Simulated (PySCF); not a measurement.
# [Pr(CH3)2]2+: other functionals and bases at one geometry

Aim: see how levels, charges and forces of [Pr(CH3)2]2+ depend on the level of theory. It is a constructed species; whether it can be made isn't addressed.

Computed with PySCF 2.14.0. Level: several levels, as the steps say, no spin–orbit coupling.

1 further run of the same task is left out (for a known fault of the program).

### Step 1. The system as given

9 atoms, charge 2, spin multiplicity 1.

Bond lengths: Pr1–C2 2.183 Å, Pr1–H3 2.788 Å, Pr1–H4 2.705 Å, Pr1–H5 2.824 Å, Pr1–C6 2.183 Å, Pr1–H7 2.788 Å, Pr1–H8 2.705 Å, Pr1–H9 2.824 Å, C2–H3 1.115 Å, C2–H4 1.120 Å, C2–H5 1.112 Å, C6–H7 1.115 Å, C6–H8 1.120 Å, C6–H9 1.112 Å. Angles: C2–Pr1–H3 21.9°, C2–Pr1–H4 23.5°, C2–Pr1–H5 21.1°, C2–Pr1–C6 101.8°, C2–Pr1–H7 118.9°, C2–Pr1–H8 104.5°, C2–Pr1–H9 81.9°, H3–Pr1–H4 38.5°, H3–Pr1–H5 37.8°, H3–Pr1–C6 118.9°, H3–Pr1–H7 138.8°, H3–Pr1–H8 114.2°, H3–Pr1–H9 101.0°, H4–Pr1–H5 38.1°, H4–Pr1–C6 104.5°, H4–Pr1–H7 114.2°, H4–Pr1–H8 116.2°, H4–Pr1–H9 83.5° and more.

Coordinates:

```xyz
9
charge 2, multiplicity 1
Pr    0.00000    0.00000   -0.15719
C     1.69300    0.06651    1.21947
H     2.55800   -0.51502    0.82450
H     1.99004    1.14557    1.27256
H     1.45248   -0.27859    2.24840
C    -1.69300   -0.06651    1.21947
H    -2.55800    0.51502    0.82450
H    -1.99004   -1.14557    1.27256
H    -1.45248    0.27859    2.24840
```

Formal oxidation states: Pr +4. Each metal's 1 4f electrons lie in its core potential, so multiplicities, spins and levels count the valence alone. An earlier session relaxed this geometry at PBE0, Pr lcecp-2-SVP with ECP47, C def2-SVP, H def2-SVP (singlet, point group C2).

At PBE0 on the finer grid: E = -118.173895 Eh, frontier levels not given, since the 4f levels lie in the core, Mulliken charge on Pr1 +1.59 e, largest force component 0.014 eV/Å. 

Levels to run: BLYP; B3LYP; PBE0, TZVP. Hardware: 2 threads of Intel Xeon Platinum 8488C (Sapphire Rapids), shared host.

### Step 2. BLYP

Input file run.py (the lines that set the calculation):

```python
mol = gto.M(atom='''
Pr     0.00000     0.00000    -0.15719
C      1.69300     0.06651     1.21947
H      2.55800    -0.51502     0.82450
H      1.99004     1.14557     1.27256
H      1.45248    -0.27859     2.24840
C     -1.69300    -0.06651     1.21947
H     -2.55800     0.51502     0.82450
H     -1.99004    -1.14557     1.27256
H     -1.45248     0.27859     2.24840''',
    basis={'Pr': 'lcecp-2-SVP', 'C': 'def2-SVP', 'H': 'def2-SVP'},
    ecp={'Pr': 'lcecp-2-SVP'},
    charge=2, spin=0)
mf = dft.RKS(mol, xc='BLYP')
mf.grids.atom_grid = (75, 302)  # f atoms: unpruned, at least (60, 302)
mf = mf.density_fit()  # fitting sets: Pr AutoAux, C def2-universal-JKFIT, H def2-universal-JKFIT
mf.conv_tol = 1e-08; mf.max_cycle = 55
mf.kernel(dm0)  # dm0: the density of the relaxed state
```

Launch:

```sh
> OMP_NUM_THREADS=2 python run.py
```

Log:

```text
init E= -118.196875926213
cycle= 1 E= -118.199027258313  delta_E= -0.00215  |g|= 0.058  |ddm|= 0.342
cycle= 2 E= -118.189769649525  delta_E= 0.00926  |g|= 0.164  |ddm|= 0.338
cycle= 3 E= -118.200500994387  delta_E= -0.0107  |g|= 0.0139  |ddm|= 0.225
cycle= 4 E= -118.200579386273  delta_E= -7.84e-05  |g|= 0.00172  |ddm|= 0.0227
cycle= 5 E= -118.200580301873  delta_E= -9.16e-07  |g|= 0.000499  |ddm|= 0.00254
cycle= 6 E= -118.200580387454  delta_E= -8.56e-08  |g|= 7.67e-05  |ddm|= 0.000811
cycle= 7 E= -118.200580389724  delta_E= -2.27e-09  |g|= 1.56e-05  |ddm|= 0.000138
Extra cycle  E= -118.200580389547  delta_E= 1.77e-10  |g|= 2.74e-05  |ddm|= 5.62e-05
converged SCF energy = -118.200580389547
```

It took 5.8 s on 2 threads of Intel Xeon Platinum 8488C (Sapphire Rapids), shared host.

Read off: E = -118.200580 Eh, frontier levels not given, since the 4f levels lie in the core, Mulliken charge on Pr1 +1.43 e, largest force component 0.847 eV/Å. 

### Step 3. B3LYP

Changes to run.py (the lines that set the calculation) since step 2:

```diff
@@ -13,3 +13,3 @@
     charge=2, spin=0)
-mf = dft.RKS(mol, xc='BLYP')
+mf = dft.RKS(mol, xc='B3LYP')
 mf.grids.atom_grid = (75, 302)  # f atoms: unpruned, at least (60, 302)
```

Launch:

```sh
> OMP_NUM_THREADS=2 python run.py
```

Log:

```text
init E= -118.293331362158
cycle= 1 E= -118.294175686419  delta_E= -0.000844  |g|= 0.00892  |ddm|= 0.156
cycle= 2 E= -118.294152514649  delta_E= 2.32e-05  |g|= 0.0127  |ddm|= 0.0224
cycle= 3 E= -118.294197636663  delta_E= -4.51e-05  |g|= 0.00283  |ddm|= 0.0159
cycle= 4 E= -118.294200550823  delta_E= -2.91e-06  |g|= 0.000629  |ddm|= 0.00527
cycle= 5 E= -118.294200681597  delta_E= -1.31e-07  |g|= 0.000106  |ddm|= 0.000932
cycle= 6 E= -118.294200686226  delta_E= -4.63e-09  |g|= 1.68e-05  |ddm|= 0.000182
Extra cycle  E= -118.294200686378  delta_E= -1.52e-10  |g|= 1.23e-05  |ddm|= 6.29e-05
converged SCF energy = -118.294200686378
```

It took 5.1 s on 2 threads of Intel Xeon Platinum 8488C (Sapphire Rapids), shared host.

It gives: E = -118.294201 Eh, frontier levels not given, since the 4f levels lie in the core, Mulliken charge on Pr1 +1.53 e, largest force component 0.486 eV/Å. 

### Step 4. PBE0, TZVP

Basis: Pr lcecp-2-TZVP with ECP47, C def2-TZVP, H def2-TZVP. 

Changes to run.py (the lines that set the calculation) since step 3:

```diff
@@ -10,6 +10,6 @@
 H     -1.45248     0.27859     2.24840''',
-    basis={'Pr': 'lcecp-2-SVP', 'C': 'def2-SVP', 'H': 'def2-SVP'},
-    ecp={'Pr': 'lcecp-2-SVP'},
+    basis={'Pr': 'lcecp-2-TZVP', 'C': 'def2-TZVP', 'H': 'def2-TZVP'},
+    ecp={'Pr': 'lcecp-2-TZVP'},
     charge=2, spin=0)
-mf = dft.RKS(mol, xc='B3LYP')
+mf = dft.RKS(mol, xc='PBE0')
 mf.grids.atom_grid = (75, 302)  # f atoms: unpruned, at least (60, 302)
@@ -17,2 +17,2 @@
 mf.conv_tol = 1e-08; mf.max_cycle = 55
-mf.kernel(dm0)  # dm0: the density of the relaxed state
+mf.kernel(dm0)  # dm0: free metal ions and neutral atoms
```

Launch:

```sh
> OMP_NUM_THREADS=2 python run.py
```

Log:

```text
init E= -117.72243401697
cycle= 1 E= -118.083498574165  delta_E= -0.361  |g|= 0.848  |ddm|= 2.28
cycle= 2 E= -117.754144932166  delta_E= 0.329  |g|= 1.33  |ddm|= 1.64
cycle= 3 E= -118.248104160573  delta_E= -0.494  |g|= 0.227  |ddm|=  1.2
cycle= 4 E= -118.267438357588  delta_E= -0.0193  |g|= 0.0429  |ddm|= 0.311
cycle= 5 E= -118.268024878607  delta_E= -0.000587  |g|= 0.0136  |ddm|= 0.0547
cycle= 6 E= -118.268069034128  delta_E= -4.42e-05  |g|= 0.00157  |ddm|= 0.0134
cycle= 7 E= -118.268069760617  delta_E= -7.26e-07  |g|= 0.000422  |ddm|= 0.00165
cycle= 8 E= -118.268069818365  delta_E= -5.77e-08  |g|= 6.18e-05  |ddm|= 0.000403
cycle= 9 E= -118.26806982065  delta_E= -2.28e-09  |g|= 1.36e-05  |ddm|= 0.000131
Extra cycle  E= -118.268069820738  delta_E= -8.78e-11  |g|= 1.45e-05  |ddm|= 3.74e-05
converged SCF energy = -118.268069820738
```

Wall time 11 s (2 threads of Intel Xeon Platinum 8488C (Sapphire Rapids), shared host).

Result: E = -118.268070 Eh, frontier levels not given, since the 4f levels lie in the core, Mulliken charge on Pr1 +1.90 e, largest force component 0.317 eV/Å. 

### Step 5. All levels side by side

| level | state | charge on Pr1 (e) | dipole (D) | largest force (eV/Å) | basis functions | time |
| --- | --- | --- | --- | --- | --- | --- |
| PBE0 (relaxed here) | singlet | 1.59 | 0.50 | 0.01 | 88 | 12 s |
| BLYP | singlet | 1.43 | 0.08 | 0.85 | 88 | 5.8 s |
| B3LYP | singlet | 1.53 | 0.44 | 0.49 | 88 | 5.1 s |
| PBE0, TZVP | singlet | 1.90 | 0.62 | 0.32 | 145 | 11 s |

Times are on 2 threads of Intel Xeon Platinum 8488C (Sapphire Rapids), shared host; the first row also made further properties. The dipole of a charged species depends on the origin, so these sizes hold for this origin alone.

The largest leftover force, 0.85 eV/Å with BLYP, stands at a geometry relaxed at another level. The Mulliken charge on Pr spans +1.43 to +1.90 e over the levels. With 4f in the core, its levels are missing from HOMO and gap. Total energies of different levels can't be compared. Spin–orbit coupling is left out throughout.
